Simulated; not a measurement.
**MgTi7N8: band edges up the ladder**

Aim: the band edges of MgTi7N8 at several levels of theory, all at one geometry, and what each level costs.

Computed with an electronic-structure code (DFT PBEsol, scalar-relativistic, plane waves, PAW, unless a step's input says otherwise).

That is the level of the relaxation; later steps name their own.

**1. The starting structure**

The structure is cubic, space group Fm-3m (No. 225). Conventional cell: a = 8.418 Å, b = 8.418 Å, c = 8.418 Å, α = 90.00°, β = 90.00°, γ = 90.00°. Around Mg (site symmetry m-3m) lie 6 N at 2.10 Å. Around Ti (site symmetry mmm) lie 6 N at 2.10 Å. Around Ti (site symmetry m-3m) lie 6 N at 2.10 Å. N (site symmetry -43m) is surrounded by 6 Ti at 2.10 Å. N (site symmetry 4mm) has 1 Mg at 2.10 Å and 5 Ti at 2.10 Å as nearest neighbours.

As a file:

```xyz
16
Lattice="-4.2091 -4.2091 0.0000 0.0000 -4.2091 4.2091 -4.2091 0.0000 4.2091" Properties=species:S:1:pos:R:3 pbc="T T T"
Mg   -2.1046   -2.1046    0.0000
Ti    0.0000    0.0000    0.0000
Ti   -2.1046   -4.2091    2.1046
Ti    0.0000   -2.1046    2.1046
Ti   -4.2091   -2.1046    2.1046
Ti   -2.1046    0.0000    2.1046
Ti   -4.2091   -4.2091    4.2091
Ti   -2.1046   -2.1046    4.2091
N    -4.2091   -4.2091    2.1046
N    -2.1046   -2.1046    2.1046
N    -4.2091   -6.3137    4.2091
N    -2.1046   -4.2091    4.2091
N    -6.3137   -4.2091    4.2091
N    -4.2091   -2.1046    4.2091
N    -6.3137   -6.3137    6.3137
N    -4.2091   -4.2091    6.3137
```

**2. Probe: one point at the start**

input.yaml

```yaml
crystal:
  lattice:
    - [-4.20914528, -4.20914528, 0.0]
    - [0.0, -4.20914528, 4.20914528]
    - [-4.20914528, 0.0, 4.20914528]
  atoms:
    - { symbol: Mg, position: [0.5, 0.0, 0.0] }
    - { symbol: Ti, position: [0.0, 0.0, 0.0] }
    - { symbol: Ti, position: [0.5, 0.5, 0.0] }
    - { symbol: Ti, position: [0.0, 0.5, 0.0] }
    - { symbol: Ti, position: [0.5, 0.0, 0.5] }
    - { symbol: Ti, position: [0.0, 0.0, 0.5] }
    - { symbol: Ti, position: [0.5, 0.5, 0.5] }
    - { symbol: Ti, position: [0.0, 0.5, 0.5] }
    - { symbol: "N", position: [0.75, 0.25, 0.25] }
    - { symbol: "N", position: [0.25, 0.25, 0.25] }
    - { symbol: "N", position: [0.75, 0.75, 0.25] }
    - { symbol: "N", position: [0.25, 0.75, 0.25] }
    - { symbol: "N", position: [0.75, 0.25, 0.75] }
    - { symbol: "N", position: [0.25, 0.25, 0.75] }
    - { symbol: "N", position: [0.75, 0.75, 0.75] }
    - { symbol: "N", position: [0.25, 0.75, 0.75] }
basis:
  ecutwfc: 420
kpoints:
  mp_grid: { grid: [4, 4, 4] }
hamiltonian:
  xc: pbesol
scf:
  occupations: { method: gaussian, width: 0.1 }
output:
  forces: true
  stress: true
  eigenvalues: true
```

On the command line:

```bash
> dft run input.yaml --threads 4 --pin off --max-ram 10240MiB --backend cpu --events-out ev --progress --plain --runs-dir out
```

Standard output (excerpt; [...] marks lines left out):

```text
[...]
SCF converged after 7 iterations
Free energy (F): -22286.152635 eV
[...]
E sigma→0 (E₀):  -22286.136785 eV
Entropy (-TS):   -0.031700 eV (-1.981 meV/atom)
Fermi energy:    16.627208 eV
[...]
--- Forces (eV/Å), atoms counted from 1 ---
  atom   1  Mg    -0.00000000    -0.00000000     0.00000000
  atom   2  Ti    -0.00000000     0.00000000    -0.00000000
  atom   3  Ti    -0.00000000    -0.00000000     0.00000000
  atom   4  Ti    -0.00000000     0.00000000     0.00000000
  atom   5  Ti    -0.00000000     0.00000000     0.00000000
  atom   6  Ti    -0.00000000    -0.00000000     0.00000000
  atom   7  Ti    -0.00000000    -0.00000000    -0.00000000
  atom   8  Ti    -0.00000000     0.00000000    -0.00000000
[...]
--- Stress (GPa, compression-positive) ---
       -0.171462      -0.000000       0.000000
       -0.000000      -0.171462       0.000000
       -0.000000      -0.000000      -0.171462
  P = ⅓ Tr σ = -0.1715 GPa (-1.715 kbar)
--- Band table (eV; the first three rows and the last of 8) ---
[...]
```

Wall time 5.8 s (4 threads of Intel Xeon at 2.50GHz (Skylake/Cascade Lake), shared host); peak memory 0.67 GiB.

Read-out: pressure -0.2 GPa, largest force 0.34 eV/Å, gap on this mesh none (metal). The gap decides the next run's mesh: 8×8×8 points.

**3. The relaxation**

Edit input.yaml of step 2 so:

```diff
@@ -25,3 +25,3 @@
 kpoints:
-  mp_grid: { grid: [4, 4, 4] }
+  mp_grid: { grid: [8, 8, 8] }
 hamiltonian:
@@ -34 +34,10 @@
   eigenvalues: true
+  write_density: true
+  write_potential: true
+  elf: true
+  volumetric_format: npy
+relax:
+  adjacent_minimum: "off"
+  f_tol: 0.005
+  max_steps: 80
+  cell: { stress_tol: 0.05 }
```

On the command line:

```bash
> dft run input.yaml --threads 4 --pin off --max-ram 10240MiB --backend cpu --events-out ev --progress --plain --runs-dir out
```

Standard output:

```text
Warning: RAYON_NUM_THREADS=4 ignored (pool sized by the plan → 4); use --threads N
Engine: dft, x86_64-unknown-linux-gnu
Pseudopotentials: kind: paw
Pseudopotential: Mg, paw, valence charge 10, recommended cutoff 420 eV (normal), Mg.paw
Pseudopotential: Ti, paw, valence charge 12, recommended cutoff 420 eV (normal), Ti.paw
Pseudopotential: N, paw, valence charge 5, recommended cutoff 420 eV (normal), N.paw
Functional definition: PBEsol
  exchange = pbesol_x
  correlation = pbesol_c
Crystal: 16 atoms, lattice volume = 149.146 Å³
Basis set: ecut = 420 eV, 2891 PW (Γ), exchange–correlation on 80×80×80 points (8 copies of the dense FFT grid, shifted against one another)
Bands: 83, of which v1, the nominal top of the filled ones, is band 67 counted from 1 (66 counted from 0)
Symmetry: 48 space group operations
Space group: Fm-3m (ITA 225), of the structure as read, at distance tolerance 5.3e-5 Å
k-points: 29 of 512
Non-local potential: Mg, projectors of the file, l = 0: 3, l = 1: 2, l = 2: 1
Non-local potential: Ti, projectors of the file, l = 0: 3, l = 1: 2, l = 2: 3, l = 3: 1
Non-local potential: N, projectors of the file, l = 0: 2, l = 1: 2, l = 2: 1
PAW form: soft (Blöchl's): semilocal exchange-correlation on the pseudo side does not see the compensation charge
PAW frozen core: Mg, regenerated for the run's functional, and the local potential with it (the file was generated under x = pbe(κ = 0.804, μ = 0.2195149727645171), c = pbe(β = 0.06672455060314922))
PAW frozen core: Ti, regenerated for the run's functional, and the local potential with it (the file was generated under x = pbe(κ = 0.804, μ = 0.2195149727645171), c = pbe(β = 0.06672455060314922))
PAW frozen core: N, regenerated for the run's functional, and the local potential with it (the file was generated under x = pbe(κ = 0.804, μ = 0.2195149727645171), c = pbe(β = 0.06672455060314922))
PAW one-centre angular grid: Mg, 110 points (default); XC on 64 Gauss nodes
PAW one-centre angular grid: Ti, 590 points (default); XC on 64 Gauss nodes
PAW one-centre angular grid: N, 110 points (default); XC on 64 Gauss nodes
Initial density: superposition of atomic densities (neutral atoms: chi_scale 0, normalization atom), corrected by the library's trained network
Initial wavefunctions: pseudopotential atomic-orbital guess
Functional: x = pbesol(κ = 0.804, μ = 0.12345679012345678), c = pbesol(β = 0.046)
SCF iter   1: F=—  HF=-22286.259725 eV  |F-HF|=—  |Δ(HF+E_count)|=         —  Δρ=1.38e-2  dr2=2.69e-1  ethr=1.77e-3  ⟨swp⟩=4.0  Hψ=8548  notcnv=0
preconditioner: auto → Kerker (q_TF=auto, 2.680 Å⁻¹)  [metal: Δε(μ)=0.020 eV  Ē_g=8.471 eV  σ=0.100 eV  W_gap=0.12  n_scr=58 (ndim 8)  ℏωp=25.4 eV  f_vac=0.000  D(μ)=6.59/eV (n_scr^D=58)]
SCF iter   2: F=—  HF=-22286.197257 eV  |F-HF|=—  |Δ(HF+E_count)|=   6.25e-2  Δρ=5.20e-3  dr2=4.23e-2  ethr=2.01e-4  ⟨swp⟩=2.5  Hψ=3716  notcnv=0  defer=17
SCF iter   3: F=—  HF=-22286.186650 eV  |F-HF|=—  |Δ(HF+E_count)|=   1.06e-2  Δρ=1.05e-3  dr2=2.65e-3  ethr=3.16e-5  ⟨swp⟩=2.0  Hψ=3218  notcnv=0  defer=17
SCF iter   4: F=—  HF=-22286.186044 eV  |F-HF|=—  |Δ(HF+E_count)|=   6.06e-4  Δρ=2.31e-4  dr2=2.68e-4  ethr=1.98e-6  ⟨swp⟩=2.0  Hψ=3207  notcnv=0  defer=17
SCF iter   5: F=—  HF=-22286.185970 eV  |F-HF|=—  |Δ(HF+E_count)|=   7.41e-5  Δρ=1.01e-4  dr2=3.21e-5  ethr=2.00e-7  ⟨swp⟩=2.0  Hψ=3057  notcnv=0  defer=17
SCF iter   6: F=—  HF=-22286.185946 eV  |F-HF|=—  |Δ(HF+E_count)|=   2.35e-5  Δρ=3.31e-5  dr2=2.53e-6  ethr=2.39e-8  ⟨swp⟩=2.1  Hψ=3505  notcnv=0  defer=106
SCF iter   7: F=—  HF=-22286.185946 eV  |F-HF|=—  |Δ(HF+E_count)|=   6.52e-7  Δρ=8.51e-6  dr2=1.14e-7  ethr=1.89e-9  ⟨swp⟩=2.0  Hψ=4055  notcnv=0  defer=106
SCF iter   8: F=-22286.185946 eV  HF=-22286.185946 eV  |F-HF|=1.30e-9  |Δ(HF+E_count)|=   2.84e-8  Δρ=1.76e-6  dr2=3.95e-9  ethr=7.46e-11  ⟨swp⟩=12.7  Hψ=15099  notcnv=0
SCF 1 converged in 8 iterations: F = -22286.185946 eV  dr2 = 3.95e-9
relax step   1: F+E_penalty+E_count = -22286.18594572 eV  Δ(F+E_penalty+E_count) = +0.000e0 eV  max|allowed force component| = 3.546e-1 eV/Å  Δτ_max = 0.0000 Å  P = -0.191 GPa  Ω = 149.146 Å³  (8 SCF iters, dr2 threshold 1.00e-7 eV, accepted)
[... 13 lines left out ...]
relax step   2: F+E_penalty+E_count = -22286.20148342 eV  Δ(F+E_penalty+E_count) = -1.554e-2 eV  max|allowed force component| = 1.272e-1 eV/Å  Δτ_max = 0.0106 Å  P = +0.135 GPa  Ω = 149.069 Å³  energy of the carried Pulay correction = +2.399e-4 eV  (6 SCF iters, dr2 threshold 1.60e-6 eV, accepted)
[... 12 lines left out ...]
relax step   3: F+E_penalty+E_count = -22286.20368374 eV  Δ(F+E_penalty+E_count) = -2.200e-3 eV  max|allowed force component| = 2.832e-3 eV/Å  Δτ_max = 0.0058 Å  P = +0.180 GPa  Ω = 149.103 Å³  energy of the carried Pulay correction = +1.350e-4 eV  (6 SCF iters, dr2 threshold 1.01e-6 eV, accepted)
[... 12 lines left out ...]
relax step   4: F+E_penalty+E_count = -22286.20339155 eV  Δ(F+E_penalty+E_count) = +2.922e-4 eV  max|allowed force component| = 2.300e-4 eV/Å  Δτ_max = 0.0002 Å  P = -0.030 GPa  Ω = 149.214 Å³  energy of the carried Pulay correction = -2.112e-4 eV  (6 SCF iters, accepted)
[... 15 lines left out ...]
relax step   5: F+E_penalty+E_count = -22286.20350656 eV  Δ(F+E_penalty+E_count) = -1.150e-4 eV  max|allowed force component| = 2.314e-4 eV/Å  Δτ_max = 0.0000 Å  P = -0.027 GPa  Ω = 149.214 Å³  stress off target by 2.71e-2 GPa  SCF on the basis re-selected at this cell (its energy is not comparable with the rows above)  (7 SCF iters)
basis re-selected at this cell: Δ(F+E_penalty+E_count) = -1.150e-4 eV, ΔP = +0.003 GPa vs the last step (what re-selecting the basis moved, of the pressure what is left beyond the Pulay correction that the steps carried, after the strain that the cell walked since its last selection, with what the two solves' SCF thresholds leave and, on support functions, any second-order correction that the steps lacked; it is no measure of the basis error at this ecutwfc). This SCF's stress stands 2.71e-2 GPa from its target on what of the cell is left free (relax.cell.stress_tol is 5.00e-2 GPa) and its largest allowed force component is 2.31e-4 eV/Å (relax.f_tol is 5.00e-3 eV/Å): within both
SCF converged after 7 iterations
Free energy (F): -22286.203507 eV
Harris-Foulkes:  -22286.203507 eV  (|F-HF|=1.09e-11)
Internal energy: -22286.168903 eV  (E = F + TS)
E sigma→0 (E₀):  -22286.186205 eV
Entropy (-TS):   -0.034604 eV (-2.163 meV/atom)
Fermi energy:    16.565102 eV
--- Per-component energies (eV) ---
  E_band       = -896.766867
  E_kinetic    = 3057.358507
  E_local      = -6921.312619  (includes V_loc(G=0)·N_el)
  E_nonlocal   = 507.093446
  E_hartree    = 2671.981631
  E_xc         = -1202.288012
  E_vxc        = -1523.558371  (∫ρ·V_xc dr)
  E_paw        = -8410.435621  (= ΣΔE_a)
  E_vpaw       = -1360.312280  (= ΣTr[D̂ρ^β])
  E_aug_tail   = 0.001192  (compensation charges beyond the density's cutoff)
  E_ewald      = -11989.826769
  E_core_change = 1.259343  (= ΣΔE_core)
  E_smearing   = -0.034604  (= −TS)
  E_closure    = 0.000000  (closes the sum)
  Σ components = -22286.203507   (vs F -22286.203507, Δ=0.00e0)
--- Forces (eV/Å), atoms counted from 1 ---
  atom   1  Mg    -0.00000000    -0.00000000     0.00000000
  atom   2  Ti    -0.00000000    -0.00000000    -0.00000000
  atom   3  Ti    -0.00000000     0.00000000     0.00000000
  atom   4  Ti    -0.00000000     0.00000000     0.00000000
  atom   5  Ti    -0.00000000     0.00000000    -0.00000000
  atom   6  Ti    -0.00000000     0.00000000    -0.00000000
  atom   7  Ti    -0.00000000    -0.00000000    -0.00000000
  atom   8  Ti    -0.00000000    -0.00000000    -0.00000000
  atom   9  N     -0.00000000    -0.00000000    -0.00000000
  atom  10  N     -0.00000000     0.00000000     0.00023138
  atom  11  N     -0.00023138     0.00000000     0.00000000
  atom  12  N      0.00000000     0.00023138     0.00000000
  atom  13  N     -0.00000000    -0.00023138    -0.00000000
  atom  14  N      0.00023138    -0.00000000    -0.00000000
  atom  15  N      0.00000000    -0.00000000    -0.00023138
  atom  16  N      0.00000000     0.00000000     0.00000000
  max |Σ_I F_I| component: 1.16e-17 eV/Å
--- Stress (GPa, compression-positive) ---
       -0.027058      -0.000000       0.000000
       -0.000000      -0.027058      -0.000000
        0.000000      -0.000000      -0.027058
  P = ⅓ Tr σ = -0.0271 GPa (-0.271 kbar)
--- Band table (eV; the first three rows and the last of 29) ---
  k-point 0: bands = ["-58.1864", "-40.9494", "-40.8665", "-40.8665", "-40.8665", "-40.8311", "-40.8311", "-40.7239", "-25.1514", "-25.1514", "-25.1514", "-17.7544", "-17.6906", "-17.6906", "-17.6906", "-17.5076", "-17.5076", "-17.5076", "-17.2730", "-17.2730", "-17.2730", "-17.1495", "-17.1495", "-17.1495", "-17.0992", "-17.0992", "-17.0946", "-17.0946", "-17.0946", "-17.0146", "-17.0146", "-17.0146", "-0.4461", "0.9104", "1.2938", "1.2938", "2.0210", "2.2018", "2.2018", "2.2018", "8.2598", "8.6130", "8.6130", "8.6130", "10.7106", "10.7106", "10.7106", "11.1446", "11.1446", "11.1446", "11.1946", "11.1946", "11.1946", "12.1474", "12.1474", "13.3333", "13.3333", "13.3333", "13.6556", "13.6556", "13.6556", "13.8493", "13.8493", "13.8493", "14.7974", "14.7974", "14.7974", "16.3824", "16.3824", "16.3824", "17.5229", "17.5229", "18.3297", "18.3611", "18.3611", "18.3760", "18.3760", "18.3760", "18.7244", "18.7244", "18.7244", "19.0438", "19.1065"]
[... 3 lines left out ...]
--- Relaxed structure (4 steps of the walk, 4 accepted, 1 SCFs on fresh bases) ---
  F+E_penalty+E_count = -22286.20350656 eV   max|allowed force component| = 2.314e-4 eV/Å   (the final SCF, on the basis selected at the relaxed cell)
  cell:  # Å, volume = 149.2136 Å³
    - [-4.209780553210211, -4.209780553210211, -2.424206412745174e-34]
    - [6.486977716774899e-35, -4.209780553210211, 4.209780553210211]
    - [-4.209780553210211, 2.79425121284997e-34, 4.209780553210211]
  atoms:
    - { symbol: Mg, position: [0.5, -2.8583268043505936e-35, -2.8583268043505936e-35] }
    - { symbol: Ti, position: [-4.0247265936821904e-22, 4.0247265936819873e-22, -4.0247265936818424e-22] }
    - { symbol: Ti, position: [0.5, 0.5, 0.0] }
    - { symbol: Ti, position: [0.0, 0.5, 0.0] }
    - { symbol: Ti, position: [0.5, 0.0, 0.5] }
    - { symbol: Ti, position: [0.0, 0.0, 0.5] }
    - { symbol: Ti, position: [0.5, 0.5, 0.5] }
    - { symbol: Ti, position: [0.0, 0.5, 0.5] }
    - { symbol: N, position: [0.75, 0.25, 0.25] }
    - { symbol: N, position: [0.24802592393481038, 0.2519740760651896, 0.2519740760651896] }
    - { symbol: N, position: [0.7519740760651894, 0.7480259239348105, 0.2519740760651895] }
    - { symbol: N, position: [0.2480259239348105, 0.7480259239348105, 0.2519740760651895] }
    - { symbol: N, position: [0.7519740760651894, 0.2519740760651895, 0.7480259239348105] }
    - { symbol: N, position: [0.2480259239348105, 0.2519740760651895, 0.7480259239348105] }
    - { symbol: N, position: [0.7519740760651897, 0.7480259239348103, 0.7480259239348103] }
    - { symbol: N, position: [0.25, 0.75, 0.75] }
```

Wall time 80 s (4 threads of Intel Xeon at 2.50GHz (Skylake/Cascade Lake), shared host); peak memory 0.83 GiB.

The steps of the relaxation:

| step | E - E(step 1) (eV/cell) | largest force component (eV/Å) | pressure (GPa) | volume (Å³) |
| --- | --- | --- | --- | --- |
| 1 | 0.0000 | 0.3546 | -0.19 | 149.15 |
| 2 | -0.0155 | 0.1272 | 0.14 | 149.07 |
| 3 | -0.0177 | 0.0028 | 0.18 | 149.10 |
| 4 | -0.0174 | 0.0002 | -0.03 | 149.21 |
| 5 | -0.0176 | 0.0002 | -0.03 | 149.21 |

Step 1 is the start. Step 5 repeats the geometry before it on a plane-wave basis chosen anew for that cell, so its energy need not be comparable with the rows above.

|  | before | after | change |
| --- | --- | --- | --- |
| a (Å) | 5.953 | 5.954 | 0.0 % |
| b (Å) | 5.953 | 5.954 | 0.0 % |
| c (Å) | 5.953 | 5.954 | 0.0 % |
| volume (Å³/atom) | 9.32 | 9.33 | 0.0 % |
| shortest distance (Å) | 2.105 | 2.088 | -0.8 % |
| space group (0.01 Å) | Fm-3m | Fm-3m | same |

The run keeps the 48 symmetry operations of the start, so it could not have lowered the symmetry.

Density in a lattice plane of the grid's cell (edges 5.95 and 5.95 Å, at 0.000 of the third edge), which holds Mg and Ti.

Ten even steps from '0' (0.15 e/Å³) to '9' (31.39 e/Å³):
```
221000000002552000000001
111000000000010000000000
000000000000000000000000
000000000000000000000000
000000000000000000000000
000000000000000000000000
000000000000000000000000
100000000011100000000011
210000000012210000000012
321000000012321000000012
221000000001221000000001
111000000000111000000000
000000000000000000000000
000000000000000000000000
000000000000000000000000
000000000000000000000000
000000000000000000000000
100000000001000000000011
210000000025520000000012
321000000016961000000012
```
Columns run along the first of these edges and rows up along the second, over one cell in 24 and 20 even steps from the bottom left corner. Atoms in the plane (fractional): Mg at (0.50, 1.00), Ti at (1.00, 1.00), Ti at (0.50, 0.50), Ti at (1.00, 0.50).

ELF in the same plane.

Ten even steps from ' ' (0.00) to '@' (0.66):
```
====%%%%--..::::..  --++==++**--  ..::::..--##%%
@@@@@@%%--..::====::  ..++**++--  ..--==--..::##
--++**==::..::==++==::..  ....    ..--==++==::::
............::==++==--::....    ....::--++==--::
::::::::::::::::::::::::::::------::::::::::::::
..::--==++--::............::--==++--::..........
--::::--++==::..::==**++--::::--++==::..::==**++
@@##::..--==::..--%%@@@@@@##::..--==::..--%%@@@@
==%%##--..::::..--%%%%====%%##--..::::..--%%%%==
  --%%**....::....**%%--  --%%**....::....**%%--
====%%%%--..::::..--##%%====%%%%--..::::..--##%%
@@@@@@%%--..::==--..::##@@@@@@%%--..::==--..::##
--++**==::..::==++--::::--++**==::..::==++--::::
............::--++==--::............::--++==--::
::::::::::::::::------::::::::::::::::::::::::::
..::--==++--::....    ....::--==++==::..........
--::::==++==--..    ....  ..::==++==::..::==**++
@@##::..--==--..  --++**++..  ::====::..--%%@@@@
==%%##--..::::..  --**++==++--  ..::::..--%%%%==
  --%%**....::..  ::++==::==++::  ..::....**%%--
```
Columns run along the first of these edges and rows up along the second, over one cell in 24 and 20 even steps from the bottom left corner. Atoms in the plane (fractional): Mg at (0.50, 1.00), Ti at (1.00, 1.00), Ti at (0.50, 0.50), Ti at (1.00, 0.50).

Both are smooth fields of the valence electrons: close to the nuclei they are not physical.

Outside the cores ELF peaks at 0.83 in the shell around N, 0.7 Å from N.

(Continued in part 2 of 3.)
